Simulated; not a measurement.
# VTe4Mo: further runs on a relaxed guess

This session takes a relaxed cell of VTe4Mo and sets out to compute bands, density of states and charges, tighten the relaxation and test it by its phonons.

Computed with an electronic-structure code (DFT PBE, scalar-relativistic, plane waves, PAW, unless a step's input says otherwise).

2 further runs of the same task are left out: 1 that didn't finish, 1 set aside as unsound or not needed. Runs told in other sessions of the task aren't counted.

### 1 The system as given

Symmetry: P-3m1, No. 164, trigonal system. The conventional cell has a = 3.558 Å, b = 3.558 Å, c = 15.297 Å, α = 90.00°, β = 90.00°, γ = 120.00°. Around V (site symmetry -3m) lie 6 Te at 2.70 Å. Around Te (site symmetry 3m) lie 3 Mo at 2.76 Å. Te (site symmetry 3m) is surrounded by 3 V at 2.70 Å. Around Mo (site symmetry -3m) lie 6 Te at 2.76 Å.

Coordinates:

```
CELL_PARAMETERS angstrom
3.55778 0.00000 0.00000
-1.77889 3.08113 0.00000
0.00000 0.00000 15.29681
ATOMIC_POSITIONS crystal
V 0.00000 0.00000 0.00000
Te 0.66667 0.33333 0.37996
Te 0.66667 0.33333 0.88569
Te 0.33333 0.66667 0.11431
Te 0.33333 0.66667 0.62004
Mo 0.00000 0.00000 0.50000
```

It is the end of an earlier relaxation with the same method, from a generated guess; it is a trial structure. At a tolerance of 0.05 Å it has space group P-3m1 (No. 164); it has 27.95 Å³/atom, an uncorrected energy of -0.20 eV/atom over the elements.

### 2 Electronic structure at the relaxed geometry

Contents of input.yaml:

```yaml
crystal:
  lattice:
    - [3.5577807189, -2.89e-08, 0.0]
    - [-1.7788903344, 3.0811284981, 0.0]
    - [0.0, 0.0, 15.2968115]
  atoms:
    - { symbol: V, position: [0.0, 0.0, 0.0], spin: 0.89 }
    - { symbol: Te, position: [0.6666666667, 0.3333333333, 0.379957] }
    - { symbol: Te, position: [0.6666666667, 0.3333333333, 0.88569] }
    - { symbol: Te, position: [0.3333333333, 0.6666666667, 0.11431] }
    - { symbol: Te, position: [0.3333333333, 0.6666666667, 0.620043] }
    - { symbol: Mo, position: [0.0, 0.0, 0.5] }
basis:
  ecutwfc: 420
kpoints:
  mp_grid: { grid: [12, 12, 4] }
  band_path:
    path:
      - [[0.0, 0.0, 0.0], [0.5, 0.0, 0.0], [0.33333333, 0.33333333, 0.0], [0.0, 0.0, 0.0], [0.0, 0.0, 0.5], [0.5, 0.0, 0.5], [0.33333333, 0.33333333, 0.5], [0.0, 0.0, 0.5]]
      - [[0.5, 0.0, 0.5], [0.5, 0.0, 0.0]]
      - [[0.33333333, 0.33333333, 0.5], [0.33333333, 0.33333333, 0.0]]
    npoints: 14
hamiltonian:
  xc: pbe
scf:
  occupations: { method: gaussian, width: 0.1 }
  n_extra_bands: 15
output:
  forces: true
  stress: true
  eigenvalues: true
  populations: true
  dos: { projected: true, de: 0.02, nscf_kmesh: { grid: [15, 15, 5] } }
  bader: true
  write_density: true
  write_potential: true
  elf: true
  volumetric_format: npy
magnetization:
  spin_polarized: true
checkpoint:
  read: start.run
  write: ck
  compress: false
  write_wavefunctions: false
  write_every: 100000
```

On the command line:

```bash
$ dft run input.yaml --threads 4 --pin off --max-ram 8192MiB --backend cpu --events-out ev --progress --plain --runs-dir out
```

Output:

```text
Warning: checkpoint.read: spin seed differs: saved 46aa6bdd87ce…, current 2412eb43cf0c…; the loaded state replaces the seed-built initial guess (but the starting_ns of a DFT+U solve that opens without the state's occupation matrices), so the run may converge into the producing seed's basin, or, where the symmetry group that follows from this deck's starting moments and starting_ns does not hold the saved magnetisation, lose that magnetisation at its first build. Where atoms have moved since the state was saved, this difference can also decide whether moments are moved with them. A self-consistent run of this deck without the state starts from its starting moments and, under a DFT+U term, its starting_ns
Warning: RAYON_NUM_THREADS=4 ignored (pool sized by the plan → 4); use --threads N
scf.n_extra_bands = 15 over 46 filled bands (N_el = 91.0): the run solves 61 bands
Engine: dft, x86_64-unknown-linux-gnu
Pseudopotentials: kind: paw
Pseudopotential: V, paw, valence charge 13, recommended cutoff 420 eV (normal), V.paw
Pseudopotential: Te, paw, valence charge 16, recommended cutoff 420 eV (normal), Te.paw
Pseudopotential: Mo, paw, valence charge 14, recommended cutoff 420 eV (normal), Mo.paw
Functional definition: PBE
  parameter kappa = 0.804
  parameter beta = 0.06672455060314922
  exchange = pbe_x(kappa = kappa, mu = beta*pi^2/3)
  correlation = pbe_c(beta = beta)
Crystal: 6 atoms, lattice volume = 167.683 Å³
Basis set: ecut = 420 eV, 3237 PW (Γ), exchange–correlation on 48×48×216 points (8 copies of the dense FFT grid, shifted against one another)
Bands: 61, of which v1, the nominal top of the filled ones, is band 46 counted from 1 (45 counted from 0)
Symmetry: 12 space group operations
Space group: P-3m1 (ITA 164), of the structure as read, at distance tolerance 5.5e-5 Å
Magnetic group: BNS 164.85 (UNI 1315), of the structure as read, at distance tolerance 5.5e-5 Å
k-points: 69 of 576
Non-local potential: V, projectors of the file, l = 0: 3, l = 1: 2, l = 2: 3, l = 3: 1
Non-local potential: Te, projectors of the file, l = 0: 2, l = 1: 2, l = 2: 2, l = 3: 2
Non-local potential: Mo, projectors of the file, l = 0: 3, l = 1: 2, l = 2: 2, l = 3: 1
PAW form: soft (Blöchl's): semilocal exchange-correlation on the pseudo side does not see the compensation charge
PAW one-centre angular grid: V, 590 points (default); XC on 64 Gauss nodes
PAW one-centre angular grid: Te, 590 points (default); XC on 64 Gauss nodes
PAW one-centre angular grid: Mo, 590 points (default); XC on 64 Gauss nodes
Initial density: read from a saved state, or passed on in memory by an earlier SCF of this step, an earlier step, the calling program or the single point that the run made first
Stability of the state it starts from, as read at its close in the collinear treatment: not read negative (Ritz values of 1 − χ₀K, real part plus size of imaginary part, from 0.72 to 1.0, by its mixing steps under the symmetry group of the SCF that read it); its run was given moments
Starting moments: Σ|m| = 0.89 μB on 1 of 6 sites; this step starts from the density that it was given
Initial wavefunctions: pseudopotential atomic-orbital guess
Functional: x = pbe(κ = 0.804, μ = 0.2195149727645171), c = pbe(β = 0.06672455060314922)
iter 1 solved again at ethr=2.10e-7 eV; its pass at ethr=3.10e-3 eV (dr2=1.91e-4 eV) is discarded
SCF iter   1: F=—  HF=-35789.464922 eV  |F-HF|=—  |Δ(HF+E_count)|=         —  Δρ=2.44e-7 (↑2.44e-7 ↓2.38e-7)  dr2=4.40e-10  dr2_m=4.22e-12  M=0.808 μB ∫|m|=1.085 μB  β_m=0.30  ethr=2.10e-7  ⟨swp⟩=4.0  Hψ=55996  notcnv=0  defer=1
eigensolver tolerance schedule: the retry pair's looser diagonalisation over-reported the residual by 434431.98 of it (diagonalisation noise at an unbounded share of the residual, at the tolerance the schedule requests for it); recorded, not acted on — ethr = c·dr2/N_el stays at c = 1.0e-1
preconditioner: auto → Kerker (q_TF=auto, 2.464 Å⁻¹)  [metal: Δε(μ)=0.033 eV  Ē_g=8.380 eV  σ=0.100 eV  W_gap=0.18  n_scr=52 (ndim 8)  ℏωp=17.0 eV  f_vac=0.119  D(μ)=2.57/eV (n_scr^D=8)]
spin=Collinear: Kerker preconditioning applied to the charge; magnetization (m = ρ↑ − ρ↓) channel mixes plain (no charge-response kernel on spin).
SCF iter   2: F=—  HF=-35789.464917 eV  |F-HF|=—  |Δ(HF+E_count)|=   4.68e-6  Δρ=9.01e-8 (↑9.01e-8 ↓7.90e-8)  dr2=1.31e-10  dr2_m=1.81e-13  M=0.808 μB ∫|m|=1.085 μB  β_m=0.26  ethr=1.00e-12  ⟨swp⟩=13.7  Hψ=58383  notcnv=0
SCF iter   3: F=-35789.464917 eV  HF=-35789.464917 eV  |F-HF|=0.00e0  |Δ(HF+E_count)|=  7.28e-12  Δρ=4.80e-8 (↑4.80e-8 ↓4.75e-8)  dr2=1.73e-11  dr2_m=6.09e-14  M=0.808 μB ∫|m|=1.085 μB  ethr=1.00e-12  ⟨swp⟩=4.0  Hψ=28857  notcnv=0
SCF 1 converged in 3 iterations: F = -35789.464917 eV  dr2 = 1.73e-11
NSCF: frozen V_eff on 129 k-points
NSCF: frozen V_eff on 119 k-points
SCF converged after 3 iterations
Magnetization: 0.8075 μB (45.9038 up, 45.0962 down)
Absolute magnetization: 1.0877 μB (∫|ρ↑−ρ↓|, with the PAW one-centre terms)
Spin contamination: 0.0610 ħ² per cell (⟨S²⟩ above its minimum at these occupations)
Per-site moments (μB) at R_I (Å): [(0.8090073388441376, 1.1127408069338465), (0.0008219141245164584, 1.13652353643153), (-0.04258505183939792, 1.112740806933847), (-0.042585051839397904, 1.1127408069338465), (0.0008219141245166584, 1.13652353643153), (0.005609436195082093, 1.13652353643153)]
Free energy (F): -35789.464917 eV
Harris-Foulkes:  -35789.464917 eV  (|F-HF|=0.00e0)
Internal energy: -35789.452071 eV  (E = F + TS)
E sigma→0 (E₀):  -35789.458494 eV
Entropy (-TS):   -0.012846 eV (-2.141 meV/atom)
Fermi energy:    10.391045 eV
--- Per-component energies (eV) ---
  E_band       = -1395.569045
  E_kinetic    = 1498.690915
  E_local      = -9355.526818  (includes V_loc(G=0)·N_el)
  E_nonlocal   = -1140.806690
  E_hartree    = 5138.157672
  E_xc         = -810.204831
  E_vxc        = -809.774586  (∫ρ·V_xc dr)
  E_paw        = -22965.451638  (= ΣΔE_a)
  E_vpaw       = -1864.466454  (= ΣTr[D̂ρ^β])
  E_aug_tail   = -0.000429  (compensation charges beyond the density's cutoff)
  E_ewald      = -8154.310251
  E_smearing   = -0.012846  (= −TS)
  E_closure    = -0.000000  (closes the sum)
  Σ components = -35789.464917   (vs F -35789.464917, Δ=0.00e0)
--- Forces (eV/Å), atoms counted from 1 ---
  atom   1  V      0.00000000    -0.00000000     0.00000000
  atom   2  Te    -0.00000000     0.00000000    -0.00245131
  atom   3  Te    -0.00000000     0.00000000    -0.00226498
  atom   4  Te     0.00000000    -0.00000000     0.00226498
  atom   5  Te     0.00000000    -0.00000000     0.00245131
  atom   6  Mo     0.00000000     0.00000000     0.00000000
  max |Σ_I F_I| component: 2.31e-18 eV/Å
--- Stress (GPa, compression-positive) ---
       -0.013742      -0.000000       0.000000
       -0.000000      -0.013742      -0.000000
       -0.000000      -0.000000       0.013762
  P = ⅓ Tr σ = -0.0046 GPa (-0.046 kbar)
--- Band table (eV; the first three rows and the last of 138) ---
  k-point 0 ↑: bands = ["-54.5569", "-50.9908", "-28.4325", "-28.4325", "-28.3555", "-26.8139", "-26.8139", "-26.8055", "-26.8055", "-26.7381", "-26.7381", "-26.7318", "-26.7318", "-26.7079", "-26.7067", "-26.4495", "-26.4495", "-26.4439", "-26.4439", "-26.3855", "-26.3855", "-26.3781", "-26.3781", "-26.3649", "-26.3631", "-25.0641", "-25.0371", "-25.0371", "-2.7130", "-2.4499", "-1.9246", "-1.5936", "4.7636", "5.4847", "7.3615", "7.8499", "7.8499", "8.5945", "8.5945", "8.8534", "9.1997", "9.5899", "9.5899", "9.8765", "9.8765", "9.9301", "11.5784", "11.5784", "11.9761", "11.9761", "13.6732", "13.6732", "13.8175", "13.8175", "14.9257", "16.1036", "16.5378", "17.4404", "17.8454", "18.6934", "18.6934"]
  k-point 1 ↑: bands = ["-54.5569", "-50.9908", "-28.4325", "-28.4325", "-28.3555", "-26.8139", "-26.8139", "-26.8055", "-26.8055", "-26.7381", "-26.7381", "-26.7318", "-26.7318", "-26.7079", "-26.7067", "-26.4495", "-26.4495", "-26.4439", "-26.4439", "-26.3855", "-26.3855", "-26.3781", "-26.3781", "-26.3649", "-26.3631", "-25.0641", "-25.0371", "-25.0371", "-2.7102", "-2.4569", "-1.9138", "-1.6004", "4.8166", "5.3826", "7.5492", "7.8499", "7.8499", "8.5357", "8.5945", "8.5945", "9.3839", "9.5899", "9.5899", "9.8765", "9.8765", "9.9171", "11.5790", "11.5790", "11.9752", "11.9752", "13.6789", "13.6789", "13.8120", "13.8120", "15.1168", "16.0350", "16.4959", "16.8720", "18.2454", "18.6944", "18.6944"]
  k-point 2 ↑: bands = ["-54.5569", "-50.9908", "-28.4325", "-28.4325", "-28.3555", "-26.8139", "-26.8139", "-26.8055", "-26.8055", "-26.7381", "-26.7381", "-26.7318", "-26.7318", "-26.7079", "-26.7067", "-26.4495", "-26.4495", "-26.4439", "-26.4439", "-26.3855", "-26.3855", "-26.3781", "-26.3781", "-26.3649", "-26.3631", "-25.0641", "-25.0371", "-25.0371", "-2.7074", "-2.4639", "-1.9028", "-1.6077", "4.8917", "5.2634", "7.8499", "7.8499", "7.8801", "8.1488", "8.5945", "8.5945", "9.4926", "9.5899", "9.5899", "9.8765", "9.8765", "9.9009", "11.5796", "11.5796", "11.9742", "11.9742", "13.6850", "13.6850", "13.8061", "13.8061", "15.5451", "15.6876", "16.3850", "16.6635", "18.4315", "18.6013", "18.6954"]
  k-point 68 ↓: bands = ["-53.7286", "-50.9782", "-27.6487", "-27.6487", "-27.5563", "-26.8132", "-26.7958", "-26.7958", "-26.7950", "-26.7482", "-26.7467", "-26.7467", "-26.7346", "-26.6977", "-26.6977", "-26.4529", "-26.4513", "-26.4513", "-26.4411", "-26.3981", "-26.3880", "-26.3880", "-26.3752", "-26.3593", "-26.3593", "-25.1113", "-25.1113", "-25.0004", "-0.4306", "-0.4306", "-0.0740", "-0.0740", "5.4736", "5.6514", "5.6514", "5.9170", "6.1438", "6.1438", "6.8282", "6.9860", "7.3471", "7.3471", "8.0653", "8.0653", "10.5994", "10.5994", "10.8619", "11.3845", "11.3845", "11.4737", "12.5045", "12.5045", "12.6891", "12.6891", "14.6343", "14.8224", "16.4481", "16.4481", "16.6289", "16.6289", "17.7125"]
--- Löwdin populations: 6 sites ---
  site symbol       q [e]    m [muB]
     0      V     12.5519     0.9604
     1     Te     15.8972     0.0013
     2     Te     16.1162    -0.0867
     3     Te     16.1162    -0.0867
     4     Te     15.8972     0.0013
     5     Mo     14.0012     0.0073
  spilling = 0.004619 (of n_electrons = 91.000000)
--- Bader charges: 6 sites ---
  site symbol  charge [e]  shift [e]    m [muB]
     0      V      1.0236     0.0021     0.8672
     1     Te     -0.3123     0.0003     0.0024
     2     Te     -0.5215     0.0011    -0.0356
     3     Te     -0.5215     0.0011    -0.0356
     4     Te     -0.3123     0.0003     0.0024
     5     Mo      0.6441     0.0006     0.0067
  estimated error of the sums over rays = 5.8e-4 e
```

It took 53 s on 4 threads of Intel Xeon Platinum 8488C (Sapphire Rapids), shared host; peak memory 1.5 GiB.

start.run is the saved state of the run that this one goes on from.

Per atom:

| atom | moment in the atom's sphere (μB) | Löwdin electrons | Bader charge (e) | Bader volume (Å³) |
| --- | --- | --- | --- | --- |
| V1 | 0.81 | 12.55 | +1.02 | 11.6 |
| Te2 | 0.00 | 15.90 | -0.31 | 34.0 |
| Te3 | -0.04 | 16.12 | -0.52 | 35.7 |
| Te4 | -0.04 | 16.12 | -0.52 | 35.7 |
| Te5 | 0.00 | 15.90 | -0.31 | 34.0 |
| Mo6 | 0.01 | 14.00 | +0.64 | 16.6 |

The Löwdin counts miss 0.42 of the 91 electrons, which the atomic orbitals do not span, so they are no charges.

bands.tsv at the labelled points (eV, zero at the Fermi level; the bands nearest the Fermi level):

| point | band 44 dn | band 45 up | band 46 up | band 45 dn | band 46 dn | band 47 up | band 48 up | band 47 dn |
| --- | --- | --- | --- | --- | --- | --- | --- | --- |
| Γ | 0.22 | -0.52 | -0.46 | 0.31 | 0.31 | 1.19 | 1.19 | 1.19 |
| M | -0.78 | -0.78 | -0.61 | -0.62 | -0.43 | 0.23 | 0.54 | 0.55 |
| K | -2.32 | 0.11 | 0.11 | 0.20 | 0.20 | 0.23 | 0.33 | 0.47 |
| Γ | 0.22 | -0.52 | -0.46 | 0.31 | 0.31 | 1.19 | 1.19 | 1.19 |
| A | 0.23 | -0.52 | -0.49 | 0.31 | 0.31 | 1.19 | 1.19 | 1.19 |
| L | -0.76 | -0.76 | -0.62 | -0.64 | -0.42 | 0.23 | 0.54 | 0.55 |
| H | -2.33 | 0.20 | 0.20 | 0.21 | 0.21 | 0.23 | 0.23 | 0.47 |
| A | 0.23 | -0.52 | -0.49 | 0.31 | 0.31 | 1.19 | 1.19 | 1.19 |
| L | -0.76 | -0.76 | -0.62 | -0.64 | -0.42 | 0.23 | 0.54 | 0.55 |
| M | -0.78 | -0.78 | -0.61 | -0.62 | -0.43 | 0.23 | 0.54 | 0.55 |
| H | -2.33 | 0.20 | 0.20 | 0.21 | 0.21 | 0.23 | 0.23 | 0.47 |
| K | -2.32 | 0.11 | 0.11 | 0.20 | 0.20 | 0.23 | 0.33 | 0.47 |

Counts of states by energy window (eV from the Fermi level), total and by projection:

| from | to | total | V 3d | Te 5p | Mo 4d |
| --- | --- | --- | --- | --- | --- |
| -6 | -5 | 1.69 | 0.06 | 1.16 | 0.25 |
| -5 | -4 | 4.95 | 0.24 | 3.71 | 0.56 |
| -4 | -3 | 5.14 | 0.39 | 3.29 | 1.09 |
| -3 | -2 | 6.81 | 0.95 | 4.19 | 1.33 |
| -2 | -1 | 4.73 | 1.08 | 2.54 | 0.90 |
| -1 | 0 | 3.65 | 1.17 | 1.33 | 1.04 |
| 0 | 1 | 6.51 | 2.27 | 1.66 | 2.37 |
| 1 | 2 | 4.72 | 2.07 | 1.64 | 0.70 |
| 2 | 3 | 5.21 | 1.25 | 2.33 | 1.02 |
| 3 | 4 | 0.66 | 0.08 | 0.32 | 0.12 |
| 4 | 5 | 2.13 | 0.05 | 0.23 | 0.06 |
| 5 | 6 | 3.87 | 0.06 | 0.35 | 0.07 |

A further 64 or so states lie below the table's range.

Density in a lattice plane of the grid's cell (edges 3.56 and 15.30 Å, at 0.000 of the third edge), which holds V and Mo.

Values in e/Å³, 12 rows by 6 columns:
```
 0.19  0.22  0.33  0.42  0.33  0.22
 0.04  0.07  0.16  0.24  0.16  0.07
 0.01  0.01  0.02  0.02  0.02  0.01
 0.05  0.08  0.19  0.28  0.19  0.08
 0.27  0.26  0.33  0.38  0.33  0.26
 6.39  3.83  0.29  0.16  0.29  3.83
 0.27  0.26  0.33  0.38  0.33  0.26
 0.05  0.08  0.19  0.28  0.19  0.08
 0.01  0.01  0.02  0.02  0.02  0.01
 0.04  0.07  0.16  0.24  0.16  0.07
 0.19  0.22  0.33  0.42  0.33  0.22
16.81  3.67  0.19  0.14  0.19  3.67
```
Columns run along the first of these edges and rows up along the second, over one cell in 6 and 12 even steps from the bottom left corner. Atoms in the plane (fractional): V at (0.00, 0.00), Mo at (0.00, 0.50).

ELF in the same plane.

Ten even steps from ' ' (0.00) to '@' (0.74):
```
==::**%%**::
::++##**##++
..--%%%%%%--
    ++##++  
            
  ..**%%**..
..--%%##%%--
::++##**##++
##====##====
--@@::==::@@
##====##====
::++##**##++
..--%%##%%--
  ..**%%**..
            
    ++##++  
..--%%%%%%--
::++##**##++
==::**%%**::
@@%%..==..%%
```
Columns run along the first of these edges and rows up along the second, over one cell in 6 and 20 even steps from the bottom left corner. Atoms in the plane (fractional): V at (0.00, 0.00), Mo at (0.00, 0.50).

Both are smooth fields of the valence electrons: close to the nuclei they are not physical.

Spin density (up less down) in a lattice plane of the grid's cell (edges 3.56 and 15.30 Å, at 0.000 of the third edge), which holds V and Mo.

Values in e/Å³, 12 rows by 6 columns:
```
 0.03  0.01  0.00 -0.01  0.00  0.01
 0.00  0.00  0.00  0.00  0.00  0.00
 0.00  0.00  0.00  0.00  0.00  0.00
 0.00  0.00  0.00  0.00  0.00  0.00
 0.00  0.00  0.00  0.00  0.00  0.00
 0.00  0.00  0.00  0.00  0.00  0.00
 0.00  0.00  0.00  0.00  0.00  0.00
 0.00  0.00  0.00  0.00  0.00  0.00
 0.00  0.00  0.00  0.00  0.00  0.00
 0.00  0.00  0.00  0.00  0.00  0.00
 0.03  0.01  0.00 -0.01  0.00  0.01
 1.09  0.26  0.02  0.01  0.02  0.26
```
Columns run along the first of these edges and rows up along the second, over one cell in 6 and 12 even steps from the bottom left corner. Atoms in the plane (fractional): V at (0.00, 0.00), Mo at (0.00, 0.50).

Outside the cores ELF peaks at 0.83 beside Te, off the lines to its neighbours, 1.4 Å from Te; 0.64 on the Te–V line, 1.3 Å from Te.

(Part 1 of 3 ends here.)
